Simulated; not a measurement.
# EuN (WC type): the equilibrium volume, part 2 of 3

At what volume is EuN (WC type) free of pressure? This structure was made by substitution into a known type, so it needn't be the compound's stable form.

DFT r²SCAN, scalar-relativistic, plane waves, PAW (the target; the first runs use scalar-relativistic PBE). The steps go on from the part before.

**4. Next volume: 15.989 Å³/atom, shape and atoms relaxed**

input.yaml reads:

```yaml
crystal:
  lattice:
    - [3.434753165, 0.0, 0.0]
    - [-1.7173765825, 2.9745834966, 0.0]
    - [0.0, 0.0, 3.1299654707]
  atoms:
    - { symbol: Eu, position: [0.0, 0.0, 0.0], spin: 6.95 }
    - { symbol: "N", position: [0.6666666667, 0.3333333333, 0.5] }
basis:
  ecutwfc: 500
  ecutrho_ratio: 4
kpoints:
  mp_grid: { grid: [12, 12, 12] }
hamiltonian:
  xc: r2scan
scf:
  occupations: { method: gaussian, width: 0.05 }
output:
  forces: true
  stress: true
  eigenvalues: true
  populations: true
magnetization:
  spin_polarized: true
relax:
  f_tol: 0.01
  max_steps: 40
  cell: { stress_tol: 0.1, fix: [volume] }
```

The run is started by

```
> dft run input.yaml --threads 2 --pin off --max-ram 2662MiB --backend cpu --events-out ev --progress --plain --runs-dir out
```

The program printed:

```text
Warning: RAYON_NUM_THREADS=2 ignored (pool sized by the plan → 2); use --threads N
Eu: projections on atomic orbitals take those of the free atom [Kr 4d10] 4f7 5s2 5p6 5d0 6s2, of charge +0.00 (hamiltonian.pseudopotentials.projection_atoms); the dataset's partial waves leave at most 1.0e-3 of an orbital's norm unspanned inside its sphere
Engine: dft, aarch64-unknown-linux-gnu
Pseudopotentials: kind: paw
Pseudopotential: Eu, paw, valence charge 17, recommended cutoff 500 eV (meta_gga), Eu.paw
Pseudopotential: N, paw, valence charge 5, recommended cutoff 500 eV (meta_gga), N.paw
Functional definition: r2SCAN
  parameter k0 = 0.174
  parameter k1 = 0.065
  parameter a1 = 4.9479
  exchange = r2scan_x(k0 = k0, k1 = k1, a1 = a1)
  correlation = r2scan_c
Crystal: 2 atoms, lattice volume = 31.979 Å³
Basis set: ecut = 500 eV, 827 PW (Γ), exchange–correlation on 108×108×96 points (64 copies of the dense FFT grid, shifted against one another)
Bands: 19, of which v1, the nominal top of the filled ones, is band 11 counted from 1 (10 counted from 0)
Symmetry: 12 space group operations
Space group: P-6m2 (ITA 187), of the structure as read, at distance tolerance 3.2e-5 Å
Magnetic group: BNS 187.209 (UNI 1439), of the structure as read, at distance tolerance 3.2e-5 Å
k-points: 133 of 1728 (time reversal used)
Non-local potential: Eu, projectors of the file, l = 0: 3, l = 1: 2, l = 2: 2, l = 3: 3
Non-local potential: N, projectors of the file, l = 0: 2, l = 1: 2, l = 2: 1
PAW form: soft (Blöchl's): semilocal exchange-correlation on the pseudo side does not see the compensation charge
PAW frozen core: Eu, regenerated for the run's functional (the file was generated under x = pbe(κ = 0.804, μ = 0.2195149727645171), c = pbe(β = 0.06672455060314922))
PAW frozen core: N, regenerated for the run's functional (the file was generated under x = pbe(κ = 0.804, μ = 0.2195149727645171), c = pbe(β = 0.06672455060314922))
PAW one-centre angular grid: Eu, 2702 points (default); XC on 160 Gauss nodes
PAW one-centre angular grid: N, 302 points (default); XC on 160 Gauss nodes
Initial density: superposition of atomic densities (chi_scale 0.1, normalization cell)
Starting moments: Σ|m| = 6.95 μB on 1 of 2 sites
Initial wavefunctions: pseudopotential atomic-orbital guess
Functional: x = r2scan, c = r2scan; τ floored in thin density (d = 2e-4 eV/Å³)
SCF iter   1: F=—  HF=-9168.019407 eV  |F-HF|=—  |Δ(HF+E_count)|=         —  Δρ=8.13e-2 (↑6.52e-2 ↓8.13e-2)  dr2=9.70e0  dr2_τ=1.75e-1  dr2_m=1.62e-1  M=6.000 μB ∫|m|=6.396 μB  β_m=1.00  ethr=3.10e-3  ⟨swp⟩=5.5  Hψ=22079  notcnv=0
Mixer restart at iter 1: flushing history
preconditioner: auto → none  [metal: Δε(μ)=0.001 eV  Ē_g=13.527 eV  σ=0.050 eV  W_gap=0.01  n_scr=8 (ndim 8)  ℏωp=29.4 eV  f_vac=0.000  D(μ)=5.44/eV (n_scr^D=82)  sad-step TF]
SCF iter   2: F=—  HF=-9166.779187 eV  |F-HF|=—  |Δ(HF+E_count)|=    1.24e0  Δρ=4.14e-2 (↑3.09e-2 ↓4.14e-2)  dr2=2.85e0  dr2_τ=2.32e-2  dr2_m=2.87e-2  M=6.000 μB ∫|m|=6.566 μB  β_m=1.00  ethr=3.10e-3  ⟨swp⟩=2.9  Hψ=11752  notcnv=0  defer=305  κ⁻¹=1.0e0(r=1)
SCF iter   3: F=—  HF=-9166.357486 eV  |F-HF|=—  |Δ(HF+E_count)|=   4.22e-1  Δρ=1.77e-2 (↑1.77e-2 ↓1.65e-2)  dr2=2.10e-1  dr2_τ=5.85e-3  dr2_m=2.18e-3  M=6.000 μB ∫|m|=6.808 μB  β_m=1.00  ethr=3.10e-3  ⟨swp⟩=3.0  Hψ=10747  notcnv=0  defer=328  κ⁻¹=7.2e-2(r=2)
SCF iter   4: F=—  HF=-9166.460971 eV  |F-HF|=—  |Δ(HF+E_count)|=         —  Δρ=1.11e-2 (↑1.11e-2 ↓9.20e-3)  dr2=7.75e-2  dr2_τ=1.19e-3  dr2_m=2.20e-3  M=6.000 μB ∫|m|=6.895 μB  β_m=1.00  ethr=9.55e-4  ⟨swp⟩=2.5  Hψ=9625  notcnv=0  defer=361
Mixer restart at iter 4: flushing history
SCF iter   5: F=—  HF=-9166.473332 eV  |F-HF|=—  |Δ(HF+E_count)|=   1.24e-2  Δρ=7.57e-3 (↑7.57e-3 ↓6.18e-3)  dr2=3.62e-2  dr2_τ=5.47e-4  dr2_m=6.30e-4  M=6.000 μB ∫|m|=6.934 μB  β_m=1.00  ethr=3.52e-4  ⟨swp⟩=2.0  Hψ=6796  notcnv=0  defer=361  κ⁻¹=1.0e0(r=1)
SCF iter   6: F=—  HF=-9166.518781 eV  |F-HF|=—  |Δ(HF+E_count)|=   4.54e-2  Δρ=2.39e-3 (↑2.39e-3 ↓1.42e-3)  dr2=3.31e-3  dr2_τ=4.74e-5  dr2_m=9.43e-5  M=6.000 μB ∫|m|=7.006 μB  β_m=1.00  ethr=1.64e-4  ⟨swp⟩=2.7  Hψ=9507  notcnv=0  defer=363  κ⁻¹=4.2e-3(r=2)
SCF iter   7: F=—  HF=-9166.531249 eV  |F-HF|=—  |Δ(HF+E_count)|=   1.25e-2  Δρ=2.16e-3 (↑2.16e-3 ↓1.24e-3)  dr2=2.47e-3  dr2_τ=5.15e-5  dr2_m=8.09e-5  M=6.000 μB ∫|m|=7.013 μB  β_m=1.00  ethr=1.51e-5  ⟨swp⟩=2.6  Hψ=10033  notcnv=0  defer=365  κ⁻¹=2.0e-3(r=3)
SCF iter   8: F=—  HF=-9166.558014 eV  |F-HF|=—  |Δ(HF+E_count)|=   2.68e-2  Δρ=1.00e-3 (↑8.33e-4 ↓1.00e-3)  dr2=2.21e-4  dr2_τ=2.68e-5  dr2_m=7.25e-5  M=6.000 μB ∫|m|=7.051 μB  β_m=1.00  ethr=1.12e-5  ⟨swp⟩=2.7  Hψ=10327  notcnv=0  defer=370  κ⁻¹=6.2e-4(r=4)
SCF iter   9: F=—  HF=-9166.558935 eV  |F-HF|=—  |Δ(HF+E_count)|=   9.21e-4  Δρ=8.29e-4 (↑8.29e-4 ↓3.88e-4)  dr2=1.73e-4  dr2_τ=6.92e-6  dr2_m=2.71e-5  M=6.000 μB ∫|m|=7.062 μB  β_m=1.00  ethr=1.00e-6  ⟨swp⟩=2.1  Hψ=9106  notcnv=0  defer=369  κ⁻¹=4.8e-4(r=5)
SCF iter  10: F=—  HF=-9166.561866 eV  |F-HF|=—  |Δ(HF+E_count)|=   2.93e-3  Δρ=4.11e-4 (↑4.11e-4 ↓2.19e-4)  dr2=3.84e-5  dr2_τ=1.68e-6  dr2_m=7.10e-6  M=6.000 μB ∫|m|=7.079 μB  β_m=1.00  ethr=7.87e-7  ⟨swp⟩=2.5  Hψ=9469  notcnv=0  defer=370  κ⁻¹=1.3e-4(r=6)
SCF iter  11: F=—  HF=-9166.562802 eV  |F-HF|=—  |Δ(HF+E_count)|=   9.36e-4  Δρ=1.07e-4 (↑1.07e-4 ↓9.28e-5)  dr2=3.10e-6  dr2_τ=1.97e-7  dr2_m=6.46e-7  M=6.000 μB ∫|m|=7.091 μB  β_m=1.00  ethr=1.74e-7  ⟨swp⟩=3.8  Hψ=11967  notcnv=0  defer=372  κ⁻¹=2.7e-5(r=7)
SCF iter  12: F=—  HF=-9166.562838 eV  |F-HF|=—  |Δ(HF+E_count)|=   3.65e-5  Δρ=4.37e-5 (↑4.37e-5 ↓4.09e-5)  dr2=6.56e-7  dr2_τ=2.33e-8  dr2_m=6.22e-8  M=6.000 μB ∫|m|=7.092 μB  β_m=1.00  ethr=1.41e-8  ⟨swp⟩=2.8  Hψ=8525  notcnv=0  defer=370  κ⁻¹=1.1e-5(r=8)
SCF iter  13: F=—  HF=-9166.562841 eV  |F-HF|=—  |Δ(HF+E_count)|=   3.10e-6  Δρ=1.57e-5 (↑1.57e-5 ↓1.22e-5)  dr2=7.40e-8  dr2_τ=1.95e-9  dr2_m=4.33e-9  M=6.000 μB ∫|m|=7.092 μB  β_m=1.00  ethr=2.98e-9  ⟨swp⟩=2.1  Hψ=7764  notcnv=0  defer=370  κ⁻¹=9.9e-7(r=8)
SCF iter  14: F=—  HF=-9166.562842 eV  |F-HF|=—  |Δ(HF+E_count)|=   4.03e-7  Δρ=8.13e-6 (↑8.13e-6 ↓6.52e-6)  dr2=1.56e-8  dr2_τ=5.38e-10  dr2_m=8.72e-10  M=6.000 μB ∫|m|=7.092 μB  β_m=1.00  ethr=3.36e-10  ⟨swp⟩=2.3  Hψ=8143  notcnv=0  defer=370  κ⁻¹=4.2e-6(r=8)
SCF iter  15: F=—  HF=-9166.562842 eV  |F-HF|=—  |Δ(HF+E_count)|=   1.87e-7  Δρ=4.45e-6 (↑4.45e-6 ↓2.20e-6)  dr2=3.58e-9  dr2_τ=7.73e-11  dr2_m=1.10e-9  M=6.000 μB ∫|m|=7.092 μB  β_m=1.00  ethr=7.11e-11  ⟨swp⟩=3.1  Hψ=9217  notcnv=0  defer=370  κ⁻¹=5.1e-7(r=8)
SCF iter  16: F=—  HF=-9166.562842 eV  |F-HF|=—  |Δ(HF+E_count)|=   4.64e-8  Δρ=2.46e-6 (↑2.46e-6 ↓1.07e-6)  dr2=1.56e-9  dr2_τ=1.32e-11  dr2_m=3.78e-10  M=6.000 μB ∫|m|=7.092 μB  β_m=1.00  ethr=1.63e-11  ⟨swp⟩=3.7  Hψ=10409  notcnv=0  defer=370  κ⁻¹=2.9e-6(r=8)
SCF iter  17: F=-9166.562842 eV  HF=-9166.562842 eV  |F-HF|=2.52e-9  |Δ(HF+E_count)|=   1.46e-8  Δρ=3.24e-6 (↑3.24e-6 ↓7.73e-7)  dr2=3.51e-9  dr2_τ=2.58e-11  dr2_m=5.81e-10  M=6.000 μB ∫|m|=7.092 μB  ethr=7.10e-12  ⟨swp⟩=6.7  Hψ=21449  notcnv=0
SCF 1 converged in 17 iterations: F = -9166.562842 eV  dr2 = 3.51e-9
relax step   1: F+E_penalty+E_count = -9166.56284192 eV  Δ(F+E_penalty+E_count) = +0.000e0 eV  max|allowed force component| = 2.313e-17 eV/Å  Δτ_max = 0.0000 Å  P = +0.270 GPa  Ω = 31.979 Å³  fix = [volume]  reactions: volume +0.270 GPa  (17 SCF iters, dr2 threshold 1.00e-7 eV, accepted)
Initial density: handed on by an earlier stage of this run
Starting moments: Σ|m| = 6.95 μB on 1 of 2 sites; this step starts from the density that it was given
Initial wavefunctions: pseudopotential atomic-orbital guess (no wavefunctions were taken with the density)
iter 1 solved again at ethr=1.84e-8 eV; its pass at ethr=3.10e-3 eV (dr2=4.04e-6 eV) is discarded
SCF iter   1: F=—  HF=-9166.562842 eV  |F-HF|=—  |Δ(HF+E_count)|=         —  Δρ=3.43e-6 (↑3.43e-6 ↓3.25e-6)  dr2=7.45e-9  dr2_τ=3.41e-10  dr2_m=3.64e-10  M=6.000 μB ∫|m|=7.092 μB  β_m=1.00  ethr=1.84e-8  ⟨swp⟩=4.4  Hψ=40692  notcnv=0
preconditioner: auto → none  [metal: Δε(μ)=0.015 eV  Ē_g=13.323 eV  σ=0.050 eV  W_gap=0.16  n_scr=8 (ndim 8)  ℏωp=29.4 eV  f_vac=0.000  D(μ)=3.01/eV (n_scr^D=28)]
SCF iter   2: F=—  HF=-9166.562842 eV  |F-HF|=—  |Δ(HF+E_count)|=   1.01e-7  Δρ=2.37e-6 (↑2.37e-6 ↓1.36e-6)  dr2=1.45e-9  dr2_τ=2.43e-10  dr2_m=5.10e-10  M=6.000 μB ∫|m|=7.092 μB  β_m=1.00  ethr=3.39e-11  ⟨swp⟩=3.9  Hψ=10000  notcnv=0  κ⁻¹=1.0e0(r=1)
SCF iter   3: F=—  HF=-9166.562842 eV  |F-HF|=—  |Δ(HF+E_count)|=   2.62e-9  Δρ=1.15e-6 (↑1.15e-6 ↓9.13e-7)  dr2=5.54e-10  dr2_τ=3.62e-11  dr2_m=3.31e-11  M=6.000 μB ∫|m|=7.092 μB  β_m=1.00  ethr=6.60e-12  ⟨swp⟩=2.7  Hψ=7675  notcnv=0  κ⁻¹=1.7e-2(r=2)
SCF iter   4: F=—  HF=-9166.562842 eV  |F-HF|=—  |Δ(HF+E_count)|=   2.07e-9  Δρ=9.04e-7 (↑9.04e-7 ↓6.88e-7)  dr2=2.85e-10  dr2_τ=1.27e-11  dr2_m=1.80e-11  M=6.000 μB ∫|m|=7.092 μB  β_m=1.00  ethr=2.52e-12  ⟨swp⟩=1.4  Hψ=5859  notcnv=0  κ⁻¹=4.1e-4(r=3)
SCF iter   5: F=—  HF=-9166.562842 eV  |F-HF|=—  |Δ(HF+E_count)|=   3.46e-9  Δρ=4.51e-7 (↑4.51e-7 ↓3.06e-7)  dr2=3.74e-11  dr2_τ=1.24e-12  dr2_m=3.03e-12  M=6.000 μB ∫|m|=7.092 μB  β_m=1.00  ethr=1.30e-12  ⟨swp⟩=2.1  Hψ=7655  notcnv=0  κ⁻¹=1.4e-4(r=4)
SCF iter   6: F=—  HF=-9166.562842 eV  |F-HF|=—  |Δ(HF+E_count)|=   1.46e-9  Δρ=1.95e-7 (↑1.95e-7 ↓1.53e-7)  dr2=1.53e-11  dr2_τ=8.12e-13  dr2_m=2.60e-13  M=6.000 μB ∫|m|=7.092 μB  β_m=1.00  ethr=1.00e-12  ⟨swp⟩=2.4  Hψ=7686  notcnv=0  κ⁻¹=4.9e-5(r=5)
SCF iter   7: F=—  HF=-9166.562842 eV  |F-HF|=—  |Δ(HF+E_count)|=  1.64e-10  Δρ=9.62e-8 (↑9.62e-8 ↓9.15e-8)  dr2=6.01e-12  dr2_τ=2.69e-13  dr2_m=8.06e-14  M=6.000 μB ∫|m|=7.092 μB  β_m=1.00  ethr=1.00e-12  ⟨swp⟩=1.1  Hψ=5086  notcnv=0  κ⁻¹=1.8e-5(r=6)
SCF iter   8: F=—  HF=-9166.562842 eV  |F-HF|=—  |Δ(HF+E_count)|=  2.55e-11  Δρ=5.35e-8 (↑5.24e-8 ↓5.35e-8)  dr2=2.36e-12  dr2_τ=1.08e-13  dr2_m=5.10e-14  M=6.000 μB ∫|m|=7.092 μB  β_m=1.00  ethr=1.00e-12  ⟨swp⟩=1.0  Hψ=5055  notcnv=0  κ⁻¹=3.4e-6(r=7)
SCF iter   9: F=-9166.562842 eV  HF=-9166.562842 eV  |F-HF|=6.55e-11  |Δ(HF+E_count)|=  2.36e-11  Δρ=4.15e-7 (↑4.15e-7 ↓5.69e-8)  dr2=7.35e-11  dr2_τ=6.21e-13  dr2_m=1.06e-11  M=6.000 μB ∫|m|=7.092 μB  ethr=1.00e-12  ⟨swp⟩=3.5  Hψ=15858  notcnv=0
SCF 2 converged in 9 iterations: F = -9166.562842 eV  dr2 = 7.35e-11
relax step   2: F+E_penalty+E_count = -9166.56284193 eV  Δ(F+E_penalty+E_count) = -6.874e-9 eV  max|allowed force component| = 2.313e-17 eV/Å  Δτ_max = 0.0000 Å  P = +0.270 GPa  Ω = 31.979 Å³  fix = [volume]  reactions: volume +0.270 GPa  stress off target by 6.46e-2 GPa on what of the cell is left free  SCF on the basis re-selected at this cell (its energy is not comparable with the rows above)  (9 SCF iters)
basis re-selected at this cell: Δ(F+E_penalty+E_count) = -6.874e-9 eV, ΔP = -0.000 GPa vs the last step (what re-selecting the basis moved, of the pressure what is left beyond the Pulay correction that the steps carried, after the strain that the cell walked since its last selection, with what the two solves' SCF thresholds leave and, on support functions, any second-order correction that the steps lacked; it is no measure of the basis error at this ecutwfc). This SCF's stress stands 6.46e-2 GPa from its target on what of the cell is left free (relax.cell.stress_tol is 1.00e-1 GPa) and its largest allowed force component is 2.31e-17 eV/Å (relax.f_tol is 1.00e-2 eV/Å): within both
SCF converged after 9 iterations
Stability not checked: this state was not tested for a lower state beside it, because the mixer in use, unlike msr1, does not test its closes by its own steps (another_mixer; see scf.mixing.algorithm and scf.lower_state_search)
Magnetization: 6.0000 μB (14.0000 up, 8.0000 down)
Absolute magnetization: 7.0924 μB (∫|ρ↑−ρ↓|, with the PAW one-centre terms)
Spin contamination: 0.3796 ħ² per cell (⟨S²⟩ above its minimum at these occupations)
Per-site moments (μB) at R_I (Å): [(6.318851273362108, 1.042057033816897), (-0.5356679803952692, 1.042057033816897)]
Free energy (F): -9166.562842 eV
Harris-Foulkes:  -9166.562842 eV  (|F-HF|=6.55e-11)
Internal energy: -9166.559080 eV  (E = F + TS)
E sigma→0 (E₀):  -9166.560961 eV
Entropy (-TS):   -0.003762 eV (-1.881 meV/atom)
Fermi energy:    13.520645 eV
--- Per-component energies (eV) ---
  E_band       = 61.651276
  E_kinetic    = 493.287356
  E_local      = -1772.475238  (includes V_loc(G=0)·N_el)
  E_nonlocal   = 492.683839
  E_hartree    = 685.170114
  E_xc         = -237.444792
  E_vxc        = -319.768189  (∫ρ·V_xc dr)
  E_paw        = -6522.313212  (= ΣΔE_a)
  E_vpaw       = -220.902683  (= ΣTr[D̂ρ^β])
  E_aug_tail   = 0.000016  (compensation charges beyond the density's cutoff)
  E_vtau       = 18.486241  (kinetic-family band-sum trace: ∫τ·v_τ [+ j·A + Jᵃ·Aᵃ] dr)
  E_ewald      = -2305.718342
  E_core_change = 0.251179  (= ΣΔE_core)
  E_smearing   = -0.003762  (= −TS)
  E_closure    = 0.000000  (closes the sum)
  Σ components = -9166.562842   (vs F -9166.562842, Δ=0.00e0)
--- Forces (eV/Å), atoms counted from 1 ---
  atom   1  Eu     0.00000000     0.00000000     0.00000000
  atom   2  N     -0.00000000     0.00000000     0.00000000
  max |Σ_I F_I| component: 1.76e-16 eV/Å
--- Stress (GPa, compression-positive) ---
        0.237279       0.000000      -0.000000
       -0.000000       0.237279      -0.000000
       -0.000000      -0.000000       0.334113
  P = ⅓ Tr σ = 0.2696 GPa (2.696 kbar)
--- Band table (eV; the first three rows and the last of 266) ---
  k-point 0 ↑: bands = ["-28.7863", "-6.3373", "-6.3373", "-6.1175", "0.2005", "12.1140", "12.1140", "12.5475", "12.5719", "13.0010", "13.0010", "13.1120", "13.1120", "13.1768", "14.1311", "14.8235", "17.5778", "20.3855", "20.3855"]
  k-point 1 ↑: bands = ["-28.7761", "-6.3256", "-6.3256", "-6.2710", "0.3408", "12.1033", "12.1033", "12.4386", "12.5863", "12.9484", "12.9484", "13.1771", "13.2326", "13.2326", "13.6867", "15.3240", "17.8431", "19.8865", "19.8865"]
  k-point 2 ↑: bands = ["-28.7480", "-6.6605", "-6.2934", "-6.2934", "0.7031", "12.0196", "12.0761", "12.0761", "12.6089", "12.9181", "12.9181", "13.1606", "13.1777", "13.4486", "13.4486", "16.2841", "18.4908", "19.0078", "19.0078"]
  k-point 132 ↓: bands = ["-25.0673", "-5.1432", "-4.5809", "-4.4195", "-0.0954", "9.5580", "11.3775", "13.0643", "18.1753", "18.6720", "18.7454", "18.9232", "19.1240", "19.2341", "19.3590", "19.6477", "21.2116", "22.8857", "24.0529"]
--- Relaxed structure (1 steps of the walk, 1 accepted, 1 SCFs on fresh bases) ---
  F+E_penalty+E_count = -9166.56284193 eV   max|allowed force component| = 2.313e-17 eV/Å   (the final SCF, on the basis selected at the relaxed cell)
  cell:  # Å, volume = 31.9787 Å³
    - [3.4347531649890284, 0.0, 0.0]
    - [-1.7173765824945142, 2.974583496609502, 0.0]
    - [0.0, 0.0, 3.1299654707]
  atoms:
    - { symbol: Eu, position: [-3.700743415524894e-17, 0.0, 0.0] }
    - { symbol: N, position: [0.6666666666666666, 0.3333333333333333, 0.5] }
--- Löwdin populations: 2 sites ---
  site symbol       q [e]    m [muB]
     0     Eu     16.4921     6.6131
     1      N      5.4689    -0.6283
  spilling = 0.001773 (of n_electrons = 22.000000)
```

Wall time 56 s (2 threads of Arm Neoverse V2, shared host); peak memory 0.6 GiB.

Relaxation path:

| step | energy from step 1 (meV/atom) | largest force component (eV/Å) | pressure (GPa) | volume (Å³/atom) |
| --- | --- | --- | --- | --- |
| 1 | 0.0 | 0.000 | 0.27 | 15.989 |
| 2 | 0.0 | 0.000 | 0.27 | 15.989 |

Step 1 is the start. Step 2 repeats the geometry before it on a plane-wave basis chosen anew for the final cell, which leaves the energy as it was.

Result: volume 15.989 Å³/atom, pressure 0.27 GPa, no gap, spin moments in the atoms' spheres Eu 6.32; N -0.54 μB.

(Continued in part 3 of 3.)
